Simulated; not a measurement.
# MgTeWO2: a trial structure relaxed, part 2 of 4

Aim: relax a trial structure of MgTeWO2 and see where it ends.

DFT PBE, scalar-relativistic, plane waves, PAW.

**3. Coarse relaxation**

Input file input.yaml:

```yaml
crystal:
  lattice:
    - [4.3924041, 0.0, 0.0]
    - [0.0, 4.3924041, 0.0]
    - [0.0, 0.0, 4.3924041]
  atoms:
    - { symbol: Mg, position: [0.5, 0.5, 0.5] }
    - { symbol: Te, position: [0.0, 0.0, 0.5] }
    - { symbol: W, position: [0.0, 0.0, 0.0] }
    - { symbol: O, position: [0.5, 0.0, 0.0] }
    - { symbol: O, position: [0.0, 0.5, 0.0] }
basis:
  ecutwfc: 420
kpoints:
  mp_grid: { grid: [4, 4, 4] }
hamiltonian:
  xc: pbe
scf:
  occupations: { method: gaussian, width: 0.1 }
  lower_state_search: "off"
output:
  forces: true
  stress: true
  eigenvalues: true
relax:
  adjacent_minimum: "off"
  f_tol: 0.04
  max_steps: 70
  cell: { stress_tol: 0.4 }
```

The run is started by

```
$ dft run input.yaml --threads 1 --pin off --max-ram 2048MiB --backend cpu --events-out ev --progress --plain --runs-dir out
```

Log:

```text
Warning: RAYON_NUM_THREADS=1 ignored (pool sized by the plan → 1); use --threads N
Engine: dft, x86_64-unknown-linux-gnu
Pseudopotentials: kind: paw
Pseudopotential: Mg, paw, valence charge 10, recommended cutoff 420 eV (normal), Mg.paw
Pseudopotential: Te, paw, valence charge 16, recommended cutoff 420 eV (normal), Te.paw
Pseudopotential: W, paw, valence charge 14, recommended cutoff 420 eV (normal), W.paw
Pseudopotential: O, paw, valence charge 6, recommended cutoff 420 eV (normal), O.paw
Functional definition: PBE
  parameter kappa = 0.804
  parameter beta = 0.06672455060314922
  exchange = pbe_x(kappa = kappa, mu = beta*pi^2/3)
  correlation = pbe_c(beta = beta)
Crystal: 5 atoms, lattice volume = 84.744 Å³
Basis set: ecut = 420 eV, 1647 PW (Γ), exchange–correlation on 60×60×60 points (8 copies of the dense FFT grid, shifted against one another)
Bands: 32, of which v1, the nominal top of the filled ones, is band 26 counted from 1 (25 counted from 0)
Symmetry: 16 space group operations
Space group: P4/mmm (ITA 123), of the structure as read, at distance tolerance 4.4e-5 Å
k-points: 18 of 64
Non-local potential: Mg, projectors of the file, l = 0: 3, l = 1: 2, l = 2: 1
Non-local potential: Te, projectors of the file, l = 0: 2, l = 1: 2, l = 2: 2, l = 3: 2
Non-local potential: W, projectors of the file, l = 0: 3, l = 1: 2, l = 2: 2, l = 3: 1
Non-local potential: O, projectors of the file, l = 0: 2, l = 1: 2, l = 2: 1
PAW form: soft (Blöchl's): semilocal exchange-correlation on the pseudo side does not see the compensation charge
PAW one-centre angular grid: Mg, 110 points (default); XC on 64 Gauss nodes
PAW one-centre angular grid: Te, 590 points (default); XC on 64 Gauss nodes
PAW one-centre angular grid: W, 590 points (default); XC on 64 Gauss nodes
PAW one-centre angular grid: O, 110 points (default); XC on 64 Gauss nodes
Initial density: superposition of atomic densities (neutral atoms: chi_scale 0, normalization atom), corrected by the library's trained network
Initial wavefunctions: pseudopotential atomic-orbital guess
Functional: x = pbe(κ = 0.804, μ = 0.2195149727645171), c = pbe(β = 0.06672455060314922)
SCF iter   1: F=—  HF=-20416.623666 eV  |F-HF|=—  |Δ(HF+E_count)|=         —  Δρ=9.54e-3  dr2=1.99e-1  ethr=1.77e-3  ⟨swp⟩=5.9  Hψ=2698  notcnv=0
preconditioner: auto → LDOS  [insulator: Δε(μ)=0.162 eV  Ē_g=9.276 eV  σ=0.100 eV  W_gap=0.55  n_scr=26 (ndim 8)  ℏωp=20.6 eV  f_vac=0.020  D(μ)=5.40/eV (n_scr^D=56)  ε∞_Penn≈5.9  β→1.0]
SCF iter   2: F=—  HF=-20416.600620 eV  |F-HF|=—  |Δ(HF+E_count)|=   2.30e-2  Δρ=5.76e-3  dr2=5.32e-2  ethr=3.83e-4  ⟨swp⟩=2.0  Hψ=775  notcnv=0  defer=13
SCF iter   3: F=—  HF=-20416.594022 eV  |F-HF|=—  |Δ(HF+E_count)|=   6.60e-3  Δρ=3.38e-3  dr2=1.60e-2  ethr=1.02e-4  ⟨swp⟩=1.9  Hψ=699  notcnv=0  defer=13
SCF iter   4: F=—  HF=-20416.591485 eV  |F-HF|=—  |Δ(HF+E_count)|=   2.54e-3  Δρ=1.10e-3  dr2=8.26e-4  ethr=3.08e-5  ⟨swp⟩=1.8  Hψ=606  notcnv=0  defer=13
SCF iter   5: F=—  HF=-20416.591490 eV  |F-HF|=—  |Δ(HF+E_count)|=   4.95e-6  Δρ=4.45e-4  dr2=1.60e-4  ethr=1.59e-6  ⟨swp⟩=2.0  Hψ=776  notcnv=0  defer=13
SCF iter   6: F=—  HF=-20416.591474 eV  |F-HF|=—  |Δ(HF+E_count)|=   1.58e-5  Δρ=1.61e-4  dr2=2.62e-5  ethr=3.08e-7  ⟨swp⟩=2.2  Hψ=766  notcnv=0  defer=13
SCF iter   7: F=—  HF=-20416.591572 eV  |F-HF|=—  |Δ(HF+E_count)|=   9.75e-5  Δρ=3.53e-5  dr2=1.29e-6  ethr=5.04e-8  ⟨swp⟩=2.4  Hψ=1022  notcnv=0  defer=14
SCF iter   8: F=-20416.591572 eV  HF=-20416.591572 eV  |F-HF|=1.88e-8  |Δ(HF+E_count)|=   4.17e-7  Δρ=1.05e-5  dr2=8.57e-8  ethr=1.92e-10  ⟨swp⟩=8.3  Hψ=3001  notcnv=0
SCF 1 converged in 8 iterations: F = -20416.591572 eV  dr2 = 8.57e-8
relax step   1: F+E_penalty+E_count = -20416.59157221 eV  Δ(F+E_penalty+E_count) = +0.000e0 eV  max|allowed force component| = 1.072e-28 eV/Å  Δτ_max = 0.0000 Å  P = +21.840 GPa  Ω = 84.744 Å³  (8 SCF iters, dr2 threshold 1.00e-7 eV, accepted)
Crystal: 5 atoms, lattice volume = 87.140 Å³
Basis set: ecut = 420 eV, 1695 PW (Γ), exchange–correlation on 60×60×60 points (8 copies of the dense FFT grid, shifted against one another)
Initial density: handed on by an earlier stage of this run
Initial wavefunctions: those handed on with the density
iter 1 solved again at ethr=5.79e-4 eV; its pass at ethr=3.10e-3 eV (dr2=3.01e-1 eV) is discarded
SCF iter   1: F=—  HF=-20419.050353 eV  |F-HF|=—  |Δ(HF+E_count)|=         —  Δρ=1.35e-2  dr2=3.02e-1  ethr=5.79e-4  ⟨swp⟩=1.1  Hψ=3079  notcnv=0
preconditioner: auto → LDOS  [metal: Δε(μ)=0.088 eV  Ē_g=9.243 eV  σ=0.100 eV  W_gap=0.43  n_scr=26 (ndim 8)  ℏωp=20.3 eV  f_vac=0.020  D(μ)=4.43/eV (n_scr^D=32)  β→1.0]
SCF iter   2: F=—  HF=-20418.998150 eV  |F-HF|=—  |Δ(HF+E_count)|=   5.22e-2  Δρ=7.00e-3  dr2=3.80e-2  ethr=5.79e-4  ⟨swp⟩=2.1  Hψ=814  notcnv=0
SCF iter   3: F=—  HF=-20418.998851 eV  |F-HF|=—  |Δ(HF+E_count)|=   7.01e-4  Δρ=4.25e-3  dr2=2.26e-2  ethr=7.31e-5  ⟨swp⟩=2.3  Hψ=908  notcnv=0
SCF iter   4: F=—  HF=-20418.995394 eV  |F-HF|=—  |Δ(HF+E_count)|=   3.46e-3  Δρ=1.15e-3  dr2=7.61e-4  ethr=4.35e-5  ⟨swp⟩=2.0  Hψ=697  notcnv=0
SCF iter   5: F=—  HF=-20418.995391 eV  |F-HF|=—  |Δ(HF+E_count)|=   2.51e-6  Δρ=2.58e-4  dr2=6.09e-5  ethr=1.46e-6  ⟨swp⟩=2.1  Hψ=938  notcnv=0
SCF iter   6: F=—  HF=-20418.995664 eV  |F-HF|=—  |Δ(HF+E_count)|=   2.73e-4  Δρ=4.71e-5  dr2=3.06e-6  ethr=1.17e-7  ⟨swp⟩=2.0  Hψ=769  notcnv=0
SCF iter   7: F=-20418.995664 eV  HF=-20418.995664 eV  |F-HF|=1.12e-7  |Δ(HF+E_count)|=   6.49e-8  Δρ=1.59e-5  dr2=2.27e-7  ethr=9.62e-10  ⟨swp⟩=8.6  Hψ=2693  notcnv=0
SCF 2 converged in 7 iterations: F = -20418.995664 eV  dr2 = 2.27e-7
relax step   2: F+E_penalty+E_count = -20418.99566425 eV  Δ(F+E_penalty+E_count) = -2.404e0 eV  max|allowed force component| = 3.414e-28 eV/Å  Δτ_max = 0.0000 Å  P = +9.274 GPa  Ω = 87.140 Å³  energy of the carried Pulay correction = -5.613e-3 eV  (7 SCF iters, dr2 threshold 5.00e-7 eV, accepted)
Crystal: 5 atoms, lattice volume = 85.363 Å³
Basis set: ecut = 420 eV, 1653 PW (Γ), exchange–correlation on 60×60×60 points (8 copies of the dense FFT grid, shifted against one another)
iter 1 solved again at ethr=4.86e-4 eV; its pass at ethr=3.10e-3 eV (dr2=2.53e-1 eV) is discarded
SCF iter   1: F=—  HF=-20421.125321 eV  |F-HF|=—  |Δ(HF+E_count)|=         —  Δρ=1.39e-2  dr2=2.53e-1  ethr=4.86e-4  ⟨swp⟩=1.1  Hψ=3233  notcnv=0
preconditioner: auto → LDOS  [metal: Δε(μ)=0.006 eV  Ē_g=9.489 eV  σ=0.100 eV  W_gap=0.03  n_scr=26 (ndim 8)  ℏωp=20.5 eV  f_vac=0.022  D(μ)=6.62/eV (n_scr^D=80)  β→1.0]
SCF iter   2: F=—  HF=-20421.074448 eV  |F-HF|=—  |Δ(HF+E_count)|=   5.09e-2  Δρ=6.44e-3  dr2=4.92e-2  ethr=4.86e-4  ⟨swp⟩=2.0  Hψ=882  notcnv=0
SCF iter   3: F=—  HF=-20421.068517 eV  |F-HF|=—  |Δ(HF+E_count)|=   5.93e-3  Δρ=3.55e-3  dr2=2.20e-2  ethr=9.47e-5  ⟨swp⟩=1.9  Hψ=925  notcnv=0
SCF iter   4: F=—  HF=-20421.065112 eV  |F-HF|=—  |Δ(HF+E_count)|=   3.41e-3  Δρ=1.79e-3  dr2=3.97e-3  ethr=4.23e-5  ⟨swp⟩=1.7  Hψ=614  notcnv=0
SCF iter   5: F=—  HF=-20421.064557 eV  |F-HF|=—  |Δ(HF+E_count)|=   5.55e-4  Δρ=9.77e-4  dr2=1.08e-3  ethr=7.63e-6  ⟨swp⟩=2.3  Hψ=798  notcnv=0
SCF iter   6: F=—  HF=-20421.064428 eV  |F-HF|=—  |Δ(HF+E_count)|=   1.28e-4  Δρ=3.65e-4  dr2=9.46e-5  ethr=2.08e-6  ⟨swp⟩=1.9  Hψ=702  notcnv=0
SCF iter   7: F=—  HF=-20421.064989 eV  |F-HF|=—  |Δ(HF+E_count)|=   5.61e-4  Δρ=1.71e-4  dr2=2.88e-5  ethr=1.82e-7  ⟨swp⟩=2.2  Hψ=864  notcnv=0
SCF iter   8: F=—  HF=-20421.064987 eV  |F-HF|=—  |Δ(HF+E_count)|=   2.08e-6  Δρ=3.47e-5  dr2=8.16e-7  ethr=5.54e-8  ⟨swp⟩=2.0  Hψ=748  notcnv=0
SCF iter   9: F=-20421.064987 eV  HF=-20421.064987 eV  |F-HF|=4.82e-8  |Δ(HF+E_count)|=   4.92e-8  Δρ=7.93e-6  dr2=6.31e-8  ethr=9.62e-10  ⟨swp⟩=8.7  Hψ=2477  notcnv=0
SCF 3 converged in 9 iterations: F = -20421.064987 eV  dr2 = 6.31e-8
relax step   3: F+E_penalty+E_count = -20421.06498714 eV  Δ(F+E_penalty+E_count) = -2.069e0 eV  max|allowed force component| = 5.572e-29 eV/Å  Δτ_max = 0.0000 Å  P = +4.676 GPa  Ω = 85.363 Å³  energy of the carried Pulay correction = -3.222e-3 eV  (9 SCF iters, dr2 threshold 5.00e-7 eV, accepted)
[... from here on, the SCF cycles and remarks between the steps are left out ...]
relax step   4: F+E_penalty+E_count = -20422.45254041 eV  Δ(F+E_penalty+E_count) = -1.388e0 eV  max|allowed force component| = 6.958e-29 eV/Å  Δτ_max = 0.0000 Å  P = +4.063 GPa  Ω = 83.607 Å³  energy of the carried Pulay correction = -8.115e-4 eV  (9 SCF iters, dr2 threshold 5.00e-7 eV, accepted)
relax step   5: F+E_penalty+E_count = -20423.14483483 eV  Δ(F+E_penalty+E_count) = -6.923e-1 eV  max|allowed force component| = 8.808e-30 eV/Å  Δτ_max = 0.0000 Å  P = +5.518 GPa  Ω = 82.817 Å³  energy of the carried Pulay correction = -2.532e-4 eV  (9 SCF iters, dr2 threshold 5.00e-7 eV, accepted)
relax step   6: F+E_penalty+E_count = -20423.45914814 eV  Δ(F+E_penalty+E_count) = -3.143e-1 eV  max|allowed force component| = 4.812e-30 eV/Å  Δτ_max = 0.0000 Å  P = +0.574 GPa  Ω = 85.884 Å³  energy of the carried Pulay correction = -7.368e-3 eV  (8 SCF iters, dr2 threshold 5.00e-7 eV, accepted)
relax step   7: F+E_penalty+E_count = -20423.53545818 eV  Δ(F+E_penalty+E_count) = -7.631e-2 eV  max|allowed force component| = 3.992e-29 eV/Å  Δτ_max = 0.0000 Å  P = -2.752 GPa  Ω = 88.082 Å³  energy of the carried Pulay correction = -1.266e-2 eV  (6 SCF iters, dr2 threshold 5.00e-7 eV, accepted)
relax step   8: F+E_penalty+E_count = -20423.55132606 eV  Δ(F+E_penalty+E_count) = -1.587e-2 eV  max|allowed force component| = 1.371e-29 eV/Å  Δτ_max = 0.0000 Å  P = +1.387 GPa  Ω = 85.906 Å³  energy of the carried Pulay correction = -8.198e-3 eV  (6 SCF iters, dr2 threshold 5.00e-7 eV, accepted)
relax step   9: F+E_penalty+E_count = -20423.55337934 eV  Δ(F+E_penalty+E_count) = -2.053e-3 eV  max|allowed force component| = 6.626e-30 eV/Å  Δτ_max = 0.0000 Å  P = -0.004 GPa  Ω = 86.576 Å³  energy of the carried Pulay correction = -9.511e-3 eV  (5 SCF iters, dr2 threshold 5.00e-7 eV, accepted)
relax step  10: F+E_penalty+E_count = -20423.94111252 eV  Δ(F+E_penalty+E_count) = -3.877e-1 eV  max|allowed force component| = 6.469e-30 eV/Å  Δτ_max = 0.0000 Å  P = +4.158 GPa  Ω = 86.576 Å³  stress off target by 1.12e1 GPa  SCF on the basis re-selected at this cell (its energy is not comparable with the rows above)  (8 SCF iters)
relax step  11: F+E_penalty+E_count = -20424.06611082 eV  Δ(F+E_penalty+E_count) = -1.250e-1 eV  max|allowed force component| = 4.339e-30 eV/Å  Δτ_max = 0.0000 Å  P = +1.759 GPa  Ω = 89.108 Å³  energy of the carried Pulay correction = -5.114e-3 eV  (6 SCF iters, dr2 threshold 5.00e-7 eV, accepted)
relax step  12: F+E_penalty+E_count = -20424.10588569 eV  Δ(F+E_penalty+E_count) = -3.977e-2 eV  max|allowed force component| = 9.372e-29 eV/Å  Δτ_max = 0.0000 Å  P = +0.455 GPa  Ω = 91.150 Å³  energy of the carried Pulay correction = -1.014e-2 eV  (6 SCF iters, dr2 threshold 5.00e-7 eV, accepted)
relax step  13: F+E_penalty+E_count = -20424.10752467 eV  Δ(F+E_penalty+E_count) = -1.639e-3 eV  max|allowed force component| = 6.133e-30 eV/Å  Δτ_max = 0.0000 Å  P = +0.078 GPa  Ω = 91.833 Å³  energy of the carried Pulay correction = -1.202e-2 eV  (5 SCF iters, dr2 threshold 5.00e-7 eV, accepted)
relax step  14: F+E_penalty+E_count = -20424.12508192 eV  Δ(F+E_penalty+E_count) = -1.756e-2 eV  max|allowed force component| = 1.536e-29 eV/Å  Δτ_max = 0.0000 Å  P = +0.179 GPa  Ω = 91.833 Å³  stress off target by 6.27e-1 GPa  SCF on the basis re-selected at this cell (its energy is not comparable with the rows above)  (5 SCF iters)
relax step  15: F+E_penalty+E_count = -20424.12539990 eV  Δ(F+E_penalty+E_count) = -3.180e-4 eV  max|allowed force component| = 4.037e-28 eV/Å  Δτ_max = 0.0000 Å  P = +0.010 GPa  Ω = 92.229 Å³  energy of the carried Pulay correction = -6.761e-4 eV  (4 SCF iters, dr2 threshold 5.00e-7 eV, accepted)
iter 1 solved again at ethr=2.08e-8 eV; its pass at ethr=3.10e-3 eV (dr2=1.08e-5 eV) is discarded
SCF iter   1: F=—  HF=-20424.126781 eV  |F-HF|=—  |Δ(HF+E_count)|=         —  Δρ=6.57e-5  dr2=3.45e-7  ethr=2.08e-8  ⟨swp⟩=4.0  Hψ=4454  notcnv=0
preconditioner: auto → LDOS  [metal: Δε(μ)=0.077 eV  Ē_g=7.634 eV  σ=0.100 eV  W_gap=0.39  n_scr=20 (ndim 8)  ℏωp=18.1 eV  f_vac=0.052  D(μ)=2.65/eV (n_scr^D=20)  β→1.0]
SCF iter   2: F=—  HF=-20424.126011 eV  |F-HF|=—  |Δ(HF+E_count)|=   7.70e-4  Δρ=2.66e-5  dr2=3.98e-7  ethr=6.64e-10  ⟨swp⟩=3.0  Hψ=1195  notcnv=0
SCF iter   3: F=—  HF=-20424.126011 eV  |F-HF|=—  |Δ(HF+E_count)|=   4.11e-8  Δρ=7.09e-6  dr2=1.69e-8  ethr=6.64e-10  ⟨swp⟩=2.0  Hψ=779  notcnv=0
SCF iter   4: F=-20424.126011 eV  HF=-20424.126011 eV  |F-HF|=1.96e-9  |Δ(HF+E_count)|=   1.07e-8  Δρ=1.78e-6  dr2=3.05e-9  ethr=6.15e-12  ⟨swp⟩=4.0  Hψ=2448  notcnv=0
SCF 16 converged in 4 iterations: F = -20424.126011 eV  dr2 = 3.05e-9
relax step  16: F+E_penalty+E_count = -20424.12601105 eV  Δ(F+E_penalty+E_count) = -6.112e-4 eV  max|allowed force component| = 4.137e-28 eV/Å  Δτ_max = 0.0000 Å  P = +0.012 GPa  Ω = 92.229 Å³  stress off target by 9.44e-2 GPa  SCF on the basis re-selected at this cell (its energy is not comparable with the rows above)  (4 SCF iters)
basis re-selected at this cell: Δ(F+E_penalty+E_count) = -6.112e-4 eV, ΔP = +0.002 GPa vs the last step (what re-selecting the basis moved, of the pressure what is left beyond the Pulay correction that the steps carried, after the strain that the cell walked since its last selection, with what the two solves' SCF thresholds leave and, on support functions, any second-order correction that the steps lacked; it is no measure of the basis error at this ecutwfc). This SCF's stress stands 9.44e-2 GPa from its target on what of the cell is left free (relax.cell.stress_tol is 4.00e-1 GPa) and its largest allowed force component is 4.14e-28 eV/Å (relax.f_tol is 4.00e-2 eV/Å): within both
SCF converged after 4 iterations
Free energy (F): -20424.126011 eV
Harris-Foulkes:  -20424.126011 eV  (|F-HF|=1.96e-9)
Internal energy: -20424.112759 eV  (E = F + TS)
E sigma→0 (E₀):  -20424.119385 eV
Entropy (-TS):   -0.013252 eV (-2.650 meV/atom)
Fermi energy:    10.674105 eV
--- Per-component energies (eV) ---
  E_band       = -847.267878
  E_kinetic    = 1051.877986
  E_local      = -4664.604018  (includes V_loc(G=0)·N_el)
  E_nonlocal   = -117.517155
  E_hartree    = 2026.782387
  E_xc         = -565.243545
  E_vxc        = -565.252962  (∫ρ·V_xc dr)
  E_paw        = -13833.727339  (= ΣΔE_a)
  E_vpaw       = -605.342764  (= ΣTr[D̂ρ^β])
  E_aug_tail   = 0.004514  (compensation charges beyond the density's cutoff)
  E_ewald      = -4321.685590
  E_smearing   = -0.013252  (= −TS)
  E_closure    = 0.000000  (closes the sum)
  Σ components = -20424.126011   (vs F -20424.126011, Δ=0.00e0)
--- Forces (eV/Å), atoms counted from 1 ---
  atom   1  Mg     0.00000000    -0.00000000     0.00000000
  atom   2  Te     0.00000000     0.00000000     0.00000000
  atom   3  W     -0.00000000     0.00000000     0.00000000
  atom   4  O     -0.00000000     0.00000000     0.00000000
  atom   5  O     -0.00000000     0.00000000     0.00000000
  max |Σ_I F_I| component: 6.45e-28 eV/Å
--- Stress (GPa, compression-positive) ---
       -0.028439       0.000000       0.000000
        0.000000      -0.028439       0.000000
        0.000000       0.000000       0.094353
  P = ⅓ Tr σ = 0.0125 GPa (0.125 kbar)
--- Band table (eV; the first three rows and the last of 18) ---
  k-point 0: bands = ["-67.3326", "-65.1599", "-34.1442", "-34.0617", "-34.0617", "-29.5334", "-29.5334", "-29.1559", "-27.3149", "-27.2891", "-27.2891", "-27.2552", "-27.2423", "-9.9703", "-9.4184", "-2.7944", "4.0935", "5.2173", "5.2173", "6.3325", "6.8203", "6.8203", "7.7156", "7.7843", "7.7843", "9.0746", "9.2462", "9.2462", "9.5234", "10.8123", "12.8523", "13.8947"]
  k-point 1: bands = ["-67.3326", "-65.1599", "-34.1442", "-34.0617", "-34.0617", "-29.5334", "-29.5334", "-29.1582", "-27.3121", "-27.2891", "-27.2891", "-27.2552", "-27.2423", "-9.9685", "-9.4183", "-2.7710", "4.2557", "5.2370", "5.2370", "6.3078", "6.3170", "6.8215", "6.8215", "7.5167", "7.5167", "9.5245", "9.6456", "9.6456", "10.4860", "11.4764", "12.9729", "13.8910"]
  k-point 2: bands = ["-67.3326", "-65.1599", "-34.1442", "-34.0617", "-34.0617", "-29.5335", "-29.5335", "-29.1605", "-27.3093", "-27.2890", "-27.2890", "-27.2552", "-27.2423", "-9.9666", "-9.4182", "-2.7472", "4.6277", "5.2581", "5.2581", "5.3024", "6.3031", "6.8231", "6.8231", "7.3157", "7.3157", "9.5256", "9.9916", "9.9916", "11.1002", "12.2019", "13.1021", "13.8857"]
  k-point 17: bands = ["-67.3325", "-65.1595", "-34.1440", "-34.0631", "-34.0631", "-29.5945", "-29.5945", "-29.1542", "-27.3059", "-27.2902", "-27.2902", "-27.2582", "-27.2331", "-8.4818", "-8.4818", "-1.3843", "1.7458", "1.7466", "3.0062", "3.7699", "3.7699", "5.5869", "5.8961", "5.8961", "7.7478", "9.0052", "12.4129", "12.4129", "13.4265", "13.4265", "13.6626", "14.0345"]
--- Relaxed structure (13 steps of the walk, 13 accepted, 3 SCFs on fresh bases) ---
  F+E_penalty+E_count = -20424.12601105 eV   max|allowed force component| = 4.137e-28 eV/Å   (the final SCF, on the basis selected at the relaxed cell)
  cell:  # Å, volume = 92.2293 Å³
    - [3.9098094422159395, -1.6912072324150415e-33, 0.0]
    - [-1.6912072324150415e-33, 3.9098094422159395, 0.0]
    - [0.0, 0.0, 6.03333813345119]
  atoms:
    - { symbol: Mg, position: [0.5, 0.5, 0.5000000000000001] }
    - { symbol: Te, position: [6.223635168378797e-34, 2.8426710031419647e-35, 0.5000000000000001] }
    - { symbol: W, position: [-3.912090468819062e-34, 2.5916436213326944e-35, 0.0] }
    - { symbol: O, position: [0.5, 2.483525218080089e-35, 0.0] }
    - { symbol: O, position: [1.198377423536835e-34, 0.5, 0.0] }
```

Run time: 58 s. Hardware: 1 thread of AMD EPYC 7R43 (Zen 3), shared host; peak memory 0.47 GiB.

Relaxation path:

```
step  E - E(step 1) (eV/cell)  largest force component (eV/Å)  pressure (GPa)  volume (Å³)
   1                   0.0000                          0.0000           21.84        84.74
   2                  -2.4041                          0.0000            9.27        87.14
   3                  -4.4734                          0.0000            4.68        85.36
   4                  -5.8610                          0.0000            4.06        83.61
   5                  -6.5533                          0.0000            5.52        82.82
   6                  -6.8676                          0.0000            0.57        85.88
   7                  -6.9439                          0.0000           -2.75        88.08
   8                  -6.9598                          0.0000            1.39        85.91
   9                  -6.9618                          0.0000            0.00        86.58
  10                  -7.3495                          0.0000            4.16        86.58
  11                  -7.4745                          0.0000            1.76        89.11
  12                  -7.5143                          0.0000            0.46        91.15
  13                  -7.5160                          0.0000            0.08        91.83
  14                  -7.5335                          0.0000            0.18        91.83
  15                  -7.5338                          0.0000            0.01        92.23
  16                  -7.5344                          0.0000            0.01        92.23
```

Step 1 is the start. Steps 10, 14, 16 each repeat the geometry before them on a plane-wave basis chosen anew, so the energy can jump there without any move.

|  | before | after | change |
| --- | --- | --- | --- |
| a (Å) | 4.392 | 3.910 | -11.0 % |
| b (Å) | 4.392 | 3.910 | -11.0 % |
| c (Å) | 4.392 | 6.033 | +37.4 % |
| volume (Å³/atom) | 16.95 | 18.45 | +8.8 % |
| shortest distance (Å) | 2.196 | 1.955 | -11.0 % |
| space group (0.01 Å) | P4/mmm | P4/mmm | same |

The run keeps the 16 symmetry operations of the start, so it could not have lowered the symmetry.

(Continued in part 3 of 4.)
